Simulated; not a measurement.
# Ga2SbAs: vibrations against volume, part 2 of 4

Aim: for Ga2SbAs, find the equilibrium cell, tighten the relaxation for response calculations and follow the modes with volume.

DFT PBEsol, scalar-relativistic, plane waves, PAW. The steps go on from the part before. This is a trial structure built by rule; it need not be a known or stable form of this composition.

**4. The relaxation**

Input file input.yaml:

```yaml
crystal:
  lattice:
    - [2.0840691122, 1.203237863, 6.8097659127]
    - [-2.0840691122, 1.203237863, 6.8097659127]
    - [0.0, -2.4064757259, 6.8097659127]
  atoms:
    - { symbol: Ga, position: [-0.0051341501, -0.0051341501, -0.0051341501] }
    - { symbol: Ga, position: [0.50489122, 0.50489122, 0.50489122] }
    - { symbol: Sb, position: [0.3752843516, 0.3752843516, 0.3752843516] }
    - { symbol: As, position: [0.8749585885, 0.8749585885, 0.8749585885] }
basis:
  ecutwfc: 420
kpoints:
  mp_grid: { grid: [12, 12, 12] }
hamiltonian:
  xc: pbesol
scf:
  occupations: { method: gaussian, width: 0.1 }
output:
  forces: true
  stress: true
  eigenvalues: true
relax:
  adjacent_minimum: "off"
  f_tol: 0.005
  max_steps: 80
  cell: { stress_tol: 0.05 }
```

The run is started by

```bash
$ dft run input.yaml --threads 2 --pin off --max-ram 6144MiB --backend cpu --events-out ev --progress --plain --runs-dir out
```

Output:

```text
Warning: RAYON_NUM_THREADS=2 ignored (pool sized by the plan → 2); use --threads N
basis.fft_grid_basis auto: the FFT boxes are laid along the combinations [[1, 0, -1], [0, 1, -1], [0, 0, 1]] of the cell's own vectors, 4.168, 4.168 and 7.222 Å long. The dense box has 30×30×50 points. Along the cell's own vectors, as sized, it would have 50×50×50, 2.78 times as many. Of the 6 symmetry operations that the crystal satisfies within crystal.symmetry.tolerance (time reversal apart; of a slab, those that keep its plane) the dense box along the cell's own vectors carries 6, and the one as laid loses 4 of those. basis.fft_grid_basis: typed keeps the cell's own vectors: state it where this run's energies or levels are differenced outside the engine with another run's, or held beside a run that keeps those vectors.
Engine: dft, aarch64-unknown-linux-gnu
Pseudopotentials: kind: paw
Pseudopotential: Ga, paw, valence charge 13, recommended cutoff 420 eV (normal), Ga.paw
Pseudopotential: Sb, paw, valence charge 15, recommended cutoff 420 eV (normal), Sb.paw
Pseudopotential: As, paw, valence charge 15, recommended cutoff 420 eV (normal), As.paw
Functional definition: PBEsol
  exchange = pbesol_x
  correlation = pbesol_c
Crystal: 4 atoms, lattice volume = 102.458 Å³
Basis set: ecut = 420 eV, 1973 PW (Γ), FFT grids on a1−a3, a2−a3, a3, exchange–correlation on 60×60×100 points (8 copies of the dense FFT grid, shifted against one another)
Bands: 34, of which v1, the nominal top of the filled ones, is band 28 counted from 1 (27 counted from 0)
Symmetry: 6 space group operations
Space group: R3m (ITA 160), of the structure as read, at distance tolerance 4.7e-5 Å
k-points: 189 of 1728 (time reversal used)
Non-local potential: Ga, projectors of the file, l = 0: 2, l = 1: 2, l = 2: 3, l = 3: 1
Non-local potential: Sb, projectors of the file, l = 0: 2, l = 1: 2, l = 2: 2, l = 3: 2
Non-local potential: As, projectors of the file, l = 0: 2, l = 1: 2, l = 2: 3, l = 3: 1
PAW form: soft (Blöchl's): semilocal exchange-correlation on the pseudo side does not see the compensation charge
PAW frozen core: Ga, regenerated for the run's functional, and the local potential with it (the file was generated under x = pbe(κ = 0.804, μ = 0.2195149727645171), c = pbe(β = 0.06672455060314922))
PAW frozen core: Sb, regenerated for the run's functional, and the local potential with it (the file was generated under x = pbe(κ = 0.804, μ = 0.2195149727645171), c = pbe(β = 0.06672455060314922))
PAW frozen core: As, regenerated for the run's functional, and the local potential with it (the file was generated under x = pbe(κ = 0.804, μ = 0.2195149727645171), c = pbe(β = 0.06672455060314922))
PAW one-centre angular grid: Ga, 590 points (default); XC on 64 Gauss nodes
PAW one-centre angular grid: Sb, 590 points (default); XC on 64 Gauss nodes
PAW one-centre angular grid: As, 590 points (default); XC on 64 Gauss nodes
Initial density: superposition of atomic densities (neutral atoms: chi_scale 0, normalization atom), corrected by the library's trained network
Initial wavefunctions: pseudopotential atomic-orbital guess
Functional: x = pbesol(κ = 0.804, μ = 0.12345679012345678), c = pbesol(β = 0.046)
SCF iter   1: F=—  HF=-18708.262941 eV  |F-HF|=—  |Δ(HF+E_count)|=         —  Δρ=3.34e-3  dr2=2.65e-2  ethr=1.77e-3  ⟨swp⟩=6.1  Hψ=25870  notcnv=0
preconditioner: auto → Kerker (q_TF=auto, 2.467 Å⁻¹)  [metal: Δε(μ)=0.029 eV  Ē_g=14.141 eV  σ=0.100 eV  W_gap=0.16  n_scr=28 (ndim 8)  ℏωp=22.0 eV  f_vac=0.088  D(μ)=0.10/eV (n_scr^D=0)]
SCF iter   2: F=—  HF=-18708.254978 eV  |F-HF|=—  |Δ(HF+E_count)|=   7.96e-3  Δρ=2.23e-3  dr2=1.23e-2  ethr=4.74e-5  ⟨swp⟩=1.4  Hψ=9157  notcnv=0
SCF iter   3: F=—  HF=-18708.252479 eV  |F-HF|=—  |Δ(HF+E_count)|=   2.50e-3  Δρ=9.40e-4  dr2=2.33e-3  ethr=2.20e-5  ⟨swp⟩=2.1  Hψ=10332  notcnv=0  defer=2
SCF iter   4: F=—  HF=-18708.252043 eV  |F-HF|=—  |Δ(HF+E_count)|=   4.36e-4  Δρ=5.08e-4  dr2=7.83e-4  ethr=4.17e-6  ⟨swp⟩=2.0  Hψ=11393  notcnv=0  defer=2
SCF iter   5: F=—  HF=-18708.252044 eV  |F-HF|=—  |Δ(HF+E_count)|=   1.47e-6  Δρ=3.09e-4  dr2=2.06e-4  ethr=1.40e-6  ⟨swp⟩=2.0  Hψ=9558  notcnv=0  defer=2
SCF iter   6: F=—  HF=-18708.251992 eV  |F-HF|=—  |Δ(HF+E_count)|=   5.23e-5  Δρ=1.41e-4  dr2=4.33e-5  ethr=3.67e-7  ⟨swp⟩=2.0  Hψ=9557  notcnv=0  defer=2
SCF iter   7: F=—  HF=-18708.251989 eV  |F-HF|=—  |Δ(HF+E_count)|=   3.10e-6  Δρ=8.09e-5  dr2=1.26e-5  ethr=7.73e-8  ⟨swp⟩=2.0  Hψ=10923  notcnv=0  defer=43
SCF iter   8: F=—  HF=-18708.251984 eV  |F-HF|=—  |Δ(HF+E_count)|=   4.40e-6  Δρ=4.09e-5  dr2=4.14e-6  ethr=2.24e-8  ⟨swp⟩=2.0  Hψ=11462  notcnv=0  defer=53
SCF iter   9: F=—  HF=-18708.251984 eV  |F-HF|=—  |Δ(HF+E_count)|=   1.48e-7  Δρ=1.69e-5  dr2=7.83e-7  ethr=7.40e-9  ⟨swp⟩=2.0  Hψ=10049  notcnv=0  defer=53
SCF iter  10: F=—  HF=-18708.251985 eV  |F-HF|=—  |Δ(HF+E_count)|=   2.30e-7  Δρ=1.29e-5  dr2=1.44e-7  ethr=1.40e-9  ⟨swp⟩=2.0  Hψ=9564  notcnv=0  defer=57
SCF iter  11: F=-18708.251984 eV  HF=-18708.251984 eV  |F-HF|=1.34e-8  |Δ(HF+E_count)|=   1.13e-7  Δρ=3.40e-6  dr2=1.44e-8  ethr=1.79e-10  ⟨swp⟩=9.8  Hψ=27415  notcnv=0
SCF 1 converged in 11 iterations: F = -18708.251984 eV  dr2 = 1.44e-8
relax step   1: F+E_penalty+E_count = -18708.25198444 eV  Δ(F+E_penalty+E_count) = +0.000e0 eV  max|allowed force component| = 2.615e-2 eV/Å  Δτ_max = 0.0000 Å  P = -0.053 GPa  Ω = 102.458 Å³  (11 SCF iters, dr2 threshold 1.00e-7 eV, accepted)
Crystal: 4 atoms, lattice volume = 102.334 Å³
Initial density: handed on by an earlier stage of this run
Initial wavefunctions: those handed on with the density
iter 1 solved again at ethr=1.62e-7 eV; its pass at ethr=3.10e-3 eV (dr2=9.08e-5 eV) is discarded
SCF iter   1: F=—  HF=-18708.252081 eV  |F-HF|=—  |Δ(HF+E_count)|=         —  Δρ=3.47e-4  dr2=9.33e-5  ethr=1.62e-7  ⟨swp⟩=2.2  Hψ=29963  notcnv=0
preconditioner: auto → Kerker (q_TF=auto, 2.467 Å⁻¹)  [metal: Δε(μ)=0.020 eV  Ē_g=14.167 eV  σ=0.100 eV  W_gap=0.11  n_scr=28 (ndim 8)  ℏωp=22.0 eV  f_vac=0.073  D(μ)=0.12/eV (n_scr^D=0)]
SCF iter   2: F=—  HF=-18708.252068 eV  |F-HF|=—  |Δ(HF+E_count)|=   1.26e-5  Δρ=1.87e-4  dr2=4.44e-5  ethr=1.62e-7  ⟨swp⟩=1.0  Hψ=6426  notcnv=0
SCF iter   3: F=—  HF=-18708.252060 eV  |F-HF|=—  |Δ(HF+E_count)|=   8.30e-6  Δρ=4.29e-5  dr2=9.24e-6  ethr=7.92e-8  ⟨swp⟩=3.0  Hψ=11491  notcnv=0
SCF iter   4: F=—  HF=-18708.252059 eV  |F-HF|=—  |Δ(HF+E_count)|=   1.49e-6  Δρ=3.53e-5  dr2=2.91e-6  ethr=1.65e-8  ⟨swp⟩=2.0  Hψ=9814  notcnv=0
SCF iter   5: F=—  HF=-18708.252057 eV  |F-HF|=—  |Δ(HF+E_count)|=   1.44e-6  Δρ=1.21e-5  dr2=6.31e-7  ethr=5.20e-9  ⟨swp⟩=2.0  Hψ=9818  notcnv=0
SCF iter   6: F=—  HF=-18708.252057 eV  |F-HF|=—  |Δ(HF+E_count)|=   5.64e-8  Δρ=5.37e-6  dr2=6.79e-8  ethr=1.13e-9  ⟨swp⟩=2.6  Hψ=9923  notcnv=0
SCF iter   7: F=-18708.252057 eV  HF=-18708.252057 eV  |F-HF|=4.62e-9  |Δ(HF+E_count)|=   3.40e-9  Δρ=2.50e-6  dr2=1.56e-8  ethr=7.63e-11  ⟨swp⟩=4.9  Hψ=23478  notcnv=0
SCF 2 converged in 7 iterations: F = -18708.252057 eV  dr2 = 1.56e-8
relax step   2: F+E_penalty+E_count = -18708.25205717 eV  Δ(F+E_penalty+E_count) = -7.273e-5 eV  max|allowed force component| = 1.792e-2 eV/Å  Δτ_max = 0.0049 Å  P = +0.029 GPa  Ω = 102.334 Å³  energy of the carried Pulay correction = +2.514e-5 eV  (7 SCF iters, dr2 threshold 4.28e-8 eV, accepted)
Crystal: 4 atoms, lattice volume = 102.378 Å³
iter 1 solved again at ethr=2.74e-8 eV; its pass at ethr=3.10e-3 eV (dr2=1.54e-5 eV) is discarded
SCF iter   1: F=—  HF=-18708.252088 eV  |F-HF|=—  |Δ(HF+E_count)|=         —  Δρ=1.41e-4  dr2=1.58e-5  ethr=2.74e-8  ⟨swp⟩=2.2  Hψ=29309  notcnv=0
preconditioner: auto → Kerker (q_TF=auto, 2.467 Å⁻¹)  [metal: Δε(μ)=0.024 eV  Ē_g=14.165 eV  σ=0.100 eV  W_gap=0.13  n_scr=28 (ndim 8)  ℏωp=22.0 eV  f_vac=0.073  D(μ)=0.12/eV (n_scr^D=0)]
SCF iter   2: F=—  HF=-18708.252086 eV  |F-HF|=—  |Δ(HF+E_count)|=   2.12e-6  Δρ=7.59e-5  dr2=7.55e-6  ethr=2.74e-8  ⟨swp⟩=1.0  Hψ=6426  notcnv=0
SCF iter   3: F=—  HF=-18708.252085 eV  |F-HF|=—  |Δ(HF+E_count)|=   1.52e-6  Δρ=1.79e-5  dr2=1.62e-6  ethr=1.35e-8  ⟨swp⟩=3.0  Hψ=11862  notcnv=0
SCF iter   4: F=—  HF=-18708.252085 eV  |F-HF|=—  |Δ(HF+E_count)|=   2.59e-7  Δρ=1.27e-5  dr2=5.28e-7  ethr=2.89e-9  ⟨swp⟩=2.0  Hψ=9792  notcnv=0
SCF iter   5: F=—  HF=-18708.252084 eV  |F-HF|=—  |Δ(HF+E_count)|=   2.06e-7  Δρ=4.92e-6  dr2=9.85e-8  ethr=9.43e-10  ⟨swp⟩=2.0  Hψ=9822  notcnv=0
SCF iter   6: F=-18708.252084 eV  HF=-18708.252084 eV  |F-HF|=2.41e-8  |Δ(HF+E_count)|=   2.39e-9  Δρ=2.77e-6  dr2=1.92e-8  ethr=3.59e-11  ⟨swp⟩=3.0  Hψ=25813  notcnv=0
SCF 3 converged in 6 iterations: F = -18708.252084 eV  dr2 = 1.92e-8
relax step   3: F+E_penalty+E_count = -18708.25208432 eV  Δ(F+E_penalty+E_count) = -2.715e-5 eV  max|allowed force component| = 2.409e-4 eV/Å  Δτ_max = 0.0020 Å  P = -0.001 GPa  Ω = 102.378 Å³  energy of the carried Pulay correction = +1.628e-5 eV  (6 SCF iters, dr2 threshold 2.01e-8 eV, accepted)
Initial wavefunctions: pseudopotential atomic-orbital guess (no wavefunctions were taken with the density)
iter 1 solved again at ethr=5.54e-7 eV; its pass at ethr=3.10e-3 eV (dr2=3.10e-4 eV) is discarded
SCF iter   1: F=—  HF=-18708.252069 eV  |F-HF|=—  |Δ(HF+E_count)|=         —  Δρ=4.74e-6  dr2=4.10e-8  ethr=5.54e-7  ⟨swp⟩=3.0  Hψ=40691  notcnv=0
eigensolver tolerance schedule: the retry pair's looser diagonalisation over-reported the residual by 7563.28 of it (diagonalisation noise at an unbounded share of the residual, at the tolerance the schedule requests for it); recorded, not acted on — ethr = c·dr2/N_el stays at c = 1.0e-1
preconditioner: auto → Kerker (q_TF=auto, 2.467 Å⁻¹)  [metal: Δε(μ)=0.026 eV  Ē_g=14.165 eV  σ=0.100 eV  W_gap=0.14  n_scr=28 (ndim 8)  ℏωp=22.0 eV  f_vac=0.073  D(μ)=0.12/eV (n_scr^D=0)]
SCF iter   2: F=—  HF=-18708.252068 eV  |F-HF|=—  |Δ(HF+E_count)|=   1.52e-6  Δρ=2.89e-6  dr2=1.32e-8  ethr=7.32e-11  ⟨swp⟩=3.0  Hψ=14852  notcnv=0
SCF iter   3: F=—  HF=-18708.252068 eV  |F-HF|=—  |Δ(HF+E_count)|=   4.89e-9  Δρ=1.58e-6  dr2=8.18e-9  ethr=2.35e-11  ⟨swp⟩=2.0  Hψ=8331  notcnv=0
SCF iter   4: F=—  HF=-18708.252068 eV  |F-HF|=—  |Δ(HF+E_count)|=  3.27e-11  Δρ=9.56e-7  dr2=4.46e-9  ethr=1.46e-11  ⟨swp⟩=1.0  Hψ=6426  notcnv=0
SCF iter   5: F=—  HF=-18708.252068 eV  |F-HF|=—  |Δ(HF+E_count)|=  1.02e-10  Δρ=5.53e-7  dr2=8.06e-10  ethr=7.96e-12  ⟨swp⟩=2.0  Hψ=7800  notcnv=0
SCF iter   6: F=—  HF=-18708.252068 eV  |F-HF|=—  |Δ(HF+E_count)|=  1.75e-10  Δρ=2.84e-7  dr2=1.57e-10  ethr=1.44e-12  ⟨swp⟩=2.0  Hψ=8875  notcnv=0
SCF iter   7: F=-18708.252068 eV  HF=-18708.252068 eV  |F-HF|=3.64e-11  |Δ(HF+E_count)|=  5.82e-11  Δρ=1.51e-7  dr2=3.41e-11  ethr=1.00e-12  ⟨swp⟩=4.0  Hψ=26774  notcnv=0
SCF 4 converged in 7 iterations: F = -18708.252068 eV  dr2 = 3.41e-11
relax step   4: F+E_penalty+E_count = -18708.25206762 eV  Δ(F+E_penalty+E_count) = +1.670e-5 eV  max|allowed force component| = 2.576e-4 eV/Å  Δτ_max = 0.0000 Å  P = -0.001 GPa  Ω = 102.378 Å³  stress off target by 1.13e-3 GPa  SCF on the basis re-selected at this cell (its energy is not comparable with the rows above)  (7 SCF iters)
basis re-selected at this cell: Δ(F+E_penalty+E_count) = +1.670e-5 eV, ΔP = +0.000 GPa vs the last step (what re-selecting the basis moved, of the pressure what is left beyond the Pulay correction that the steps carried, after the strain that the cell walked since its last selection, with what the two solves' SCF thresholds leave and, on support functions, any second-order correction that the steps lacked; it is no measure of the basis error at this ecutwfc). This SCF's stress stands 1.13e-3 GPa from its target on what of the cell is left free (relax.cell.stress_tol is 5.00e-2 GPa) and its largest allowed force component is 2.58e-4 eV/Å (relax.f_tol is 5.00e-3 eV/Å): within both
SCF converged after 7 iterations
Free energy (F): -18708.252068 eV
Harris-Foulkes:  -18708.252068 eV  (|F-HF|=3.64e-11)
Internal energy: -18708.251457 eV  (E = F + TS)
E sigma→0 (E₀):  -18708.251763 eV
Entropy (-TS):   -0.000610 eV (-0.153 meV/atom)
Fermi energy:    7.987177 eV
--- Per-component energies (eV) ---
  E_band       = -583.360850
  E_kinetic    = 542.774559
  E_local      = -7878.216516  (includes V_loc(G=0)·N_el)
  E_nonlocal   = 547.987491
  E_hartree    = 3791.432971
  E_xc         = -352.928578
  E_vxc        = -291.754006  (∫ρ·V_xc dr)
  E_paw        = -10192.399121  (= ΣΔE_a)
  E_vpaw       = -1087.018281  (= ΣTr[D̂ρ^β])
  E_aug_tail   = -0.000218  (compensation charges beyond the density's cutoff)
  E_ewald      = -5169.926285
  E_core_change = 3.024241  (= ΣΔE_core)
  E_smearing   = -0.000610  (= −TS)
  E_closure    = -0.000000  (closes the sum)
  Σ components = -18708.252068   (vs F -18708.252068, Δ=0.00e0)
--- Forces (eV/Å), atoms counted from 1 ---
  atom   1  Ga     0.00000000     0.00000000     0.00021677
  atom   2  Ga     0.00000000     0.00000000     0.00006365
  atom   3  Sb     0.00000000    -0.00000000    -0.00025766
  atom   4  As    -0.00000000    -0.00000000    -0.00002313
  max |Σ_I F_I| component: 3.68e-7 eV/Å
--- Stress (GPa, compression-positive) ---
       -0.001129       0.000000       0.000000
        0.000000      -0.001129       0.000000
        0.000000       0.000000      -0.000229
  P = ⅓ Tr σ = -0.0008 GPa (-0.008 kbar)
--- Band table (eV; the first three rows and the last of 189) ---
  k-point 0: bands = ["-27.7287", "-27.7287", "-27.7206", "-27.7152", "-27.7152", "-20.6527", "-20.6484", "-20.6484", "-20.6242", "-20.6242", "-7.2927", "-7.2564", "-7.2564", "-7.2077", "-7.2077", "-7.0292", "-6.9876", "-6.9876", "-6.9351", "-6.9351", "-4.4780", "-2.5186", "1.2491", "6.4379", "6.4379", "7.3195", "7.7216", "8.0067", "8.0067", "9.0208", "10.9667", "10.9667", "11.0160", "11.9229"]
  k-point 1: bands = ["-27.7287", "-27.7287", "-27.7206", "-27.7152", "-27.7152", "-20.6524", "-20.6485", "-20.6481", "-20.6243", "-20.6240", "-7.2935", "-7.2573", "-7.2551", "-7.2084", "-7.2076", "-7.0282", "-6.9894", "-6.9864", "-6.9358", "-6.9351", "-4.4142", "-2.4648", "1.2843", "5.6935", "6.3430", "6.8829", "7.5449", "7.7914", "8.3135", "9.6570", "10.8509", "11.2481", "11.3080", "11.7957"]
  k-point 2: bands = ["-27.7287", "-27.7285", "-27.7205", "-27.7152", "-27.7152", "-20.6518", "-20.6487", "-20.6475", "-20.6245", "-20.6232", "-7.2968", "-7.2587", "-7.2515", "-7.2100", "-7.2070", "-7.0261", "-6.9935", "-6.9831", "-6.9378", "-6.9352", "-4.2276", "-2.3103", "1.3647", "4.6951", "5.6553", "6.1111", "7.1292", "7.3299", "9.0985", "10.0960", "10.7343", "11.6768", "11.8933", "12.3622"]
  k-point 188: bands = ["-27.7287", "-27.7287", "-27.7206", "-27.7152", "-27.7152", "-20.6527", "-20.6484", "-20.6484", "-20.6242", "-20.6242", "-7.2919", "-7.2561", "-7.2561", "-7.2074", "-7.2074", "-7.0314", "-6.9882", "-6.9882", "-6.9352", "-6.9352", "-4.1834", "-3.1968", "3.5131", "3.7564", "6.5962", "6.5962", "7.6050", "7.6050", "8.1256", "9.5575", "11.7185", "11.7185", "11.9736", "11.9736"]
--- Relaxed structure (3 steps of the walk, 3 accepted, 1 SCFs on fresh bases) ---
  F+E_penalty+E_count = -18708.25206762 eV   max|allowed force component| = 2.576e-4 eV/Å   (the final SCF, on the basis selected at the relaxed cell)
  cell:  # Å, volume = 102.3775 Å³
    - [2.0831100438563515, 1.2026841445887466, 6.810664940336773]
    - [-2.0831100438563515, 1.2026841445887466, 6.810664940336773]
    - [-4.171935930328543e-20, -2.4053682891274866, 6.810664940345603]
  atoms:
    - { symbol: Ga, position: [-0.005056060569553454, -0.005056060569553454, -0.005056060569553454] }
    - { symbol: Ga, position: [0.5047480513194794, 0.5047480513194794, 0.5047480513194793] }
    - { symbol: Sb, position: [0.3752636653995234, 0.3752636653995234, 0.3752636653995234] }
    - { symbol: As, position: [0.8750443538505509, 0.8750443538505509, 0.8750443538505507] }
```

It took 2.5 min on 2 threads of Arm Neoverse V2, shared host; peak memory 0.76 GiB.

The steps of the relaxation:

| step | E - E(step 1) (eV/cell) | largest force component (eV/Å) | pressure (GPa) | volume (Å³) |
| --- | --- | --- | --- | --- |
| 1 | 0.0000 | 0.0262 | -0.05 | 102.46 |
| 2 | -0.0001 | 0.0179 | 0.03 | 102.33 |
| 3 | -0.0001 | 0.0002 | 0.00 | 102.38 |
| 4 | -0.0001 | 0.0003 | 0.00 | 102.38 |

Step 1 is the start. Step 4 repeats the geometry before it on a plane-wave basis chosen anew for that cell, so its energy need not be comparable with the rows above.

Lengths and angles in the start's conventional setting:

|  | before | after | change |
| --- | --- | --- | --- |
| a (Å) | 4.168 | 4.166 | 0.0 % |
| b (Å) | 4.168 | 4.166 | 0.0 % |
| c (Å) | 20.429 | 20.432 | 0.0 % |
| volume (Å³/atom) | 25.61 | 25.59 | -0.1 % |
| shortest distance (Å) | 2.450 | 2.450 | 0.0 % |
| space group (0.01 Å) | R3m | R3m | same |

The run keeps the 6 symmetry operations of the start, so it could not have lowered the symmetry.

The cell was built by a swap of P by Sb in Ga2AsP; it need not be the stable form of this composition.

(Part 2 of 4 ends here.)
